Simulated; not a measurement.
**HF/def2-SVP run of C2H4AlCl (SMILES C=[CH][AlH][Cl])**

What is the energy change on altering one bond length of C2H4AlCl at HF/def2-SVP? 

Program for the calculation: unnamed code.

55 further runs of the same task are left out: 55 set aside as unsound or not needed. Runs told in other sessions of the task aren't counted.

## Step 1: The system as given

The species is C2H4AlCl (8 atoms), meant as a singlet with charge 0. SMILES: `C=[CH][AlH][Cl]`. The coordinates come from a PBE0-D4/def2-TZVP relaxation. This is one conformer, not always the lowest.

Bond lengths: C1–C2 1.335 Å, C2–Al3 1.929 Å, Al3–Cl4 2.104 Å, C1–H5 1.088 Å, C1–H6 1.088 Å, C2–H7 1.090 Å, Al3–H8 1.576 Å. Angles: C1–C2–Al3 121.5°, C2–Al3–Cl4 116.6°, C1–C2–H7 117.1°, Al3–C2–H7 121.4°, C2–C1–H5 121.8°, C2–C1–H6 122.6°, C2–Al3–H8 125.7°, Cl4–Al3–H8 117.6°, H5–C1–H6 115.6°.

## Step 2: A single-point energy at HF/def2-SVP

Contents of in.yaml:

```yaml
crystal:
  periodic: [false, false, false]
  atoms:
    - {symbol: C, position_ang: [-0.360500, 1.303800, -0.310600]}
    - {symbol: C, position_ang: [0.455600, 0.478900, 0.350300]}
    - {symbol: Al, position_ang: [0.279600, -1.437300, 0.212700]}
    - {symbol: Cl, position_ang: [-1.264200, -2.156100, -1.022900]}
    - {symbol: H, position_ang: [-1.156200, 0.930300, -0.951000]}
    - {symbol: H, position_ang: [-0.276800, 2.387000, -0.246600]}
    - {symbol: H, position_ang: [1.226800, 0.936000, 0.970800]}
    - {symbol: H, position_ang: [1.187800, -2.499800, 0.941600]}
basis:
  gaussian:
    orbitals: def2-SVP
hamiltonian:
  xc: hf
accuracy: high
output: {orbitals: {seedname: orbitals}}
```

Command:

```console
$ dft run in.yaml --threads 1 --pin off --max-ram 3480MiB --events-out events.jsonl --progress --plain --runs-dir runs
```

Output:

```text
Warning: RAYON_NUM_THREADS=1 ignored (pool sized by the plan → 1); use --threads N
Functional definition: HF
  name "HF"
  exchange = exact_x
  correlation = 0
1846 factors; integrals over basis functions are off by at most 6.7e-9 eV
mean field evaluation 1: about -21202.7043 eV, gradient 2.4e1 eV
mean field evaluation 2: about -21202.7119 eV, gradient 2.4e1 eV
mean field evaluation 4: about -21204.6121 eV, gradient 2.2e0 eV
mean field evaluation 8: about -21204.6316 eV, gradient 1.2e-1 eV
mean field -21204.63163062 eV, -779.2558394098 hartree, gradient 2.8e-8 eV, S^2 0.000000; 0 other end points of the search recorded, 0 dependent functions left out
reference -21204.63163062 eV, -779.2558394098 hartree; 23, 23 occupied and 61, 61 virtual orbitals, 1846 factors
Total energy: -21204.63163062 eV, -779.2558394098 hartree
```

It took 3.9 s on 1 thread of Arm Neoverse N1, shared host; peak memory 0.22 GiB.

## Step 3: The distorted shape at the same level

Contents of input.yaml:

```yaml
crystal:
  periodic: [false, false, false]
  atoms:
    - {symbol: C, position_ang: [-1.285929, 0.755287, -1.055191]}
    - {symbol: C, position_ang: [-0.469829, -0.069613, -0.394291]}
    - {symbol: Al, position_ang: [-0.645829, -1.985813, -0.531891]}
    - {symbol: Cl, position_ang: [-2.189629, -2.704613, -1.767491]}
    - {symbol: H, position_ang: [-2.081629, 0.381787, -1.695591]}
    - {symbol: H, position_ang: [-1.202229, 1.838487, -0.991191]}
    - {symbol: H, position_ang: [1.226800, 0.936000, 0.970800]}
    - {symbol: H, position_ang: [0.262371, -3.048313, 0.197009]}
basis:
  gaussian: {orbitals: def2-SVP}
hamiltonian: {xc: hf}
accuracy: high
output: {orbitals: {seedname: orbitals}}
```

Command:

```console
$ dft run input.yaml --threads 1 --pin off --max-ram 3480MiB --events-out events.jsonl --progress --plain --runs-dir runs
```

Output:

```text
Warning: RAYON_NUM_THREADS=1 ignored (pool sized by the plan → 1); use --threads N
[... 4 set-up lines as earlier in the session ...]
1827 factors; integrals over basis functions are off by at most 7.4e-9 eV
mean field evaluation 1: about -21196.7755 eV, gradient 2.3e1 eV
mean field evaluation 2: about -21196.8470 eV, gradient 2.3e1 eV
mean field evaluation 4: about -21199.0056 eV, gradient 3.5e0 eV
mean field evaluation 8: about -21199.0803 eV, gradient 4.7e-1 eV
mean field -21199.08250813 eV, -779.0519129196 hartree, gradient 4.7e-8 eV, S^2 0.000000; 0 other end points of the search recorded, 0 dependent functions left out
reference -21199.08250813 eV, -779.0519129196 hartree; 23, 23 occupied and 61, 61 virtual orbitals, 1827 factors
Total energy: -21199.08250813 eV, -779.0519129196 hartree
```

Wall time 3.6 s (1 thread of Arm Neoverse N1, shared host); peak memory 0.21 GiB.

## Step 4: What came out

At HF/def2-SVP:

```
                                                         quantity          value
                                        first shape: total energy  -779.25584 Eh
                                         first shape: HOMO energy      -10.58 eV
                                         first shape: LUMO energy        1.48 eV
                                       first shape: HOMO–LUMO gap       12.06 eV
                                    distorted shape: total energy  -779.05191 Eh
                                     distorted shape: HOMO energy       -8.79 eV
                                     distorted shape: LUMO energy        0.19 eV
                                   distorted shape: HOMO–LUMO gap        8.97 eV
energy change with the C2–H7 bond stretched from 1.090 to 2.399 Å       5.549 eV
```

What this shows: With the C2–H7 bond stretched from 1.090 to 2.399 Å the energy rises by 5.55 eV (535 kJ/mol). The first shape isn't relaxed at this level, so the change isn't measured from a minimum. A restricted reference can't describe the breaking bond well at this length.
